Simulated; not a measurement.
# B2PLYP/def2-TZVP run of OCS (SMILES O=C=S)

What is the electronic atomisation energy of OCS at B2PLYP/def2-TZVP? 

The calculation is run with an electronic-structure code.

40 further runs of the same task are left out: 4 that didn't finish, 36 set aside as unsound or not needed.

### 1 The system as given

OCS has 3 atoms, charge 0, and is taken as a singlet. SMILES: `O=C=S`. The coordinates come from a PBE0-D4/def2-TZVP relaxation.

Bond lengths: O1–C2 1.152 Å, C2–S3 1.558 Å. Angles: O1–C2–S3 180.0°.

### 2 A single-point energy at B2PLYP/def2-TZVP

The input, input.yaml:

```yaml
crystal:
  periodic: [false, false, false]
  atoms:
    - symbol: O
      position_ang: [0.921990, 0.684410, 0.582150]
    - symbol: C
      position_ang: [0.096740, 0.071800, 0.061080]
    - symbol: S
      position_ang: [-1.018720, -0.756210, -0.643230]
basis:
  gaussian:
    orbitals: def2-TZVP
hamiltonian:
  xc: {name: B2PLYP}
correlation:
  frozen_orbitals: {C: 1, O: 1, S: 5}
accuracy: high
output: {orbitals: {seedname: orbitals}}
```

Command:

```
dft run input.yaml --threads 1 --pin off --max-ram 3480MiB --events-out events.jsonl --progress --plain --runs-dir runs
```

Standard output:

```text
Warning: RAYON_NUM_THREADS=1 ignored (pool sized by the plan → 1); use --threads N
Functional definition: B2PLYP
  name "B2PLYP"
  parameter a = 0.53
  parameter c = 0.27
  exchange = (1 - a)*b88_x + a*exact_x
  correlation = (1 - c)*lyp_c + c*(mp2_os + mp2_ss)
1426 factors; integrals over basis functions are off by at most 3.9e-9 eV
mean field evaluation 1: about -13908.8056 eV, gradient 3.5e1 eV
mean field evaluation 2: about -13908.8105 eV, gradient 3.5e1 eV
mean field evaluation 4: about -13910.9692 eV, gradient 4.1e0 eV
mean field evaluation 8: about -13911.0040 eV, gradient 7.1e-2 eV
mean field evaluation 16: about -13911.0040 eV, gradient 2.1e-6 eV
mean field -13911.00399673 eV, -511.2199676627 hartree, gradient 4.2e-8 eV, S^2 0.000000; 0 other end points of the search recorded, 0 dependent functions left out
7 core orbitals not correlated: weight in the atoms' cores, before any rotation towards them, 1.000 or more for the frozen orbitals, at most 0.000 for the correlated occupied ones
reference -13911.00401462 eV, -511.2199683200 hartree; 8, 8 occupied and 84, 84 virtual orbitals, 1426 factors
second order -18.36287865 eV of doubles, -0.00000000 eV of singles
Total energy: -13915.96199185 eV, -511.4021706227 hartree
```

Run time: 2.9 s. Hardware: 1 thread of AMD EPYC 9R45 (Zen 5), shared host; peak memory 0.23 GiB.

### 3 The C atom at the same level

The input, run.yaml:

```yaml
basis:
  gaussian: {orbitals: def2-TZVP}
crystal:
  periodic: [false, false, false]
  atoms:
    - {symbol: C, position_ang: [0.000000, 0.000000, 0.000000]}
magnetization: {spin_polarized: true, initial_magnetization: 2}
hamiltonian: {xc: {name: B2PLYP}}
correlation: {frozen_orbitals: {C: 1}}
accuracy: high
```

Run the same way, it converges to -37.82703 Eh (log not shown).

### 4 The O atom

The input, job.yaml:

```yaml
basis:
  gaussian:
    orbitals: def2-TZVP
crystal:
  periodic: [false, false, false]
  atoms:
    - {symbol: O, position_ang: [0.000000, 0.000000, 0.000000]}
magnetization:
  spin_polarized: true
  initial_magnetization: 2
hamiltonian:
  xc: {name: B2PLYP}
correlation:
  frozen_orbitals: {O: 1}
accuracy: high
```

Command:

```
dft run job.yaml --threads 1 --pin off --max-ram 3480MiB --events-out events.jsonl --progress --plain --runs-dir runs
```

Standard output (excerpt; [...] marks lines left out):

```text
Warning: RAYON_NUM_THREADS=1 ignored (pool sized by the plan → 1); use --threads N
Functional definition: B2PLYP
  name "B2PLYP"
[...]
306 factors; integrals over basis functions are off by at most 3.5e-9 eV
[...]
mean field -2041.05085180 eV, -75.0072353298 hartree, gradient 6.4e-8 eV, S^2 2.004916; 0 other end points of the search recorded, 0 dependent functions left out
1 core orbitals not correlated: weight in the atoms' cores, before any rotation towards them, 1.000 or more for the frozen orbitals, at most 0.000 for the correlated occupied ones
reference -2041.05086360 eV, -75.0072357632 hartree; 4, 2 occupied and 26, 28 virtual orbitals, 306 factors
second order -4.50192945 eV of doubles, -0.00000000 eV of singles
Total energy: -2042.26638455 eV, -75.0519053342 hartree
```

Wall time 0.35 s (1 thread of AMD EPYC 9R45 (Zen 5), shared host).

### 5 The S atom, same level

The input, run.yaml:

```yaml
basis:
  gaussian: {orbitals: def2-TZVP}
crystal:
  periodic: [false, false, false]
  atoms:
    - {symbol: S, position_ang: [0.000000, 0.000000, 0.000000]}
magnetization: {spin_polarized: true, initial_magnetization: 2}
hamiltonian: {xc: {name: B2PLYP}}
correlation: {frozen_orbitals: {S: 5}}
accuracy: high
```

Run the same way, it converges to -397.98976 Eh (log not shown).

### 6 What came out

Level: B2PLYP/def2-TZVP, 7 core orbitals frozen.

| quantity | value |
| --- | --- |
| molecule: total energy | -511.40217 Eh |
| molecule: HOMO energy (SCF part's orbitals) | -9.66 eV |
| molecule: LUMO energy (SCF part's orbitals) | 0.64 eV |
| molecule: HOMO–LUMO gap (SCF part's orbitals) | 10.29 eV |
| C atom: total energy | -37.82703 Eh |
| C atom: ⟨S²⟩ | 2.006 |
| O atom: total energy | -75.05191 Eh |
| O atom: ⟨S²⟩ | 2.005 |
| S atom: total energy | -397.98976 Eh |
| S atom: ⟨S²⟩ | 2.006 |
| electronic atomisation energy | 14.517 eV |

In words: Taking the molecule apart into free atoms costs 14.52 eV (1401 kJ/mol), before zero-point energy and without spin-orbit coupling.
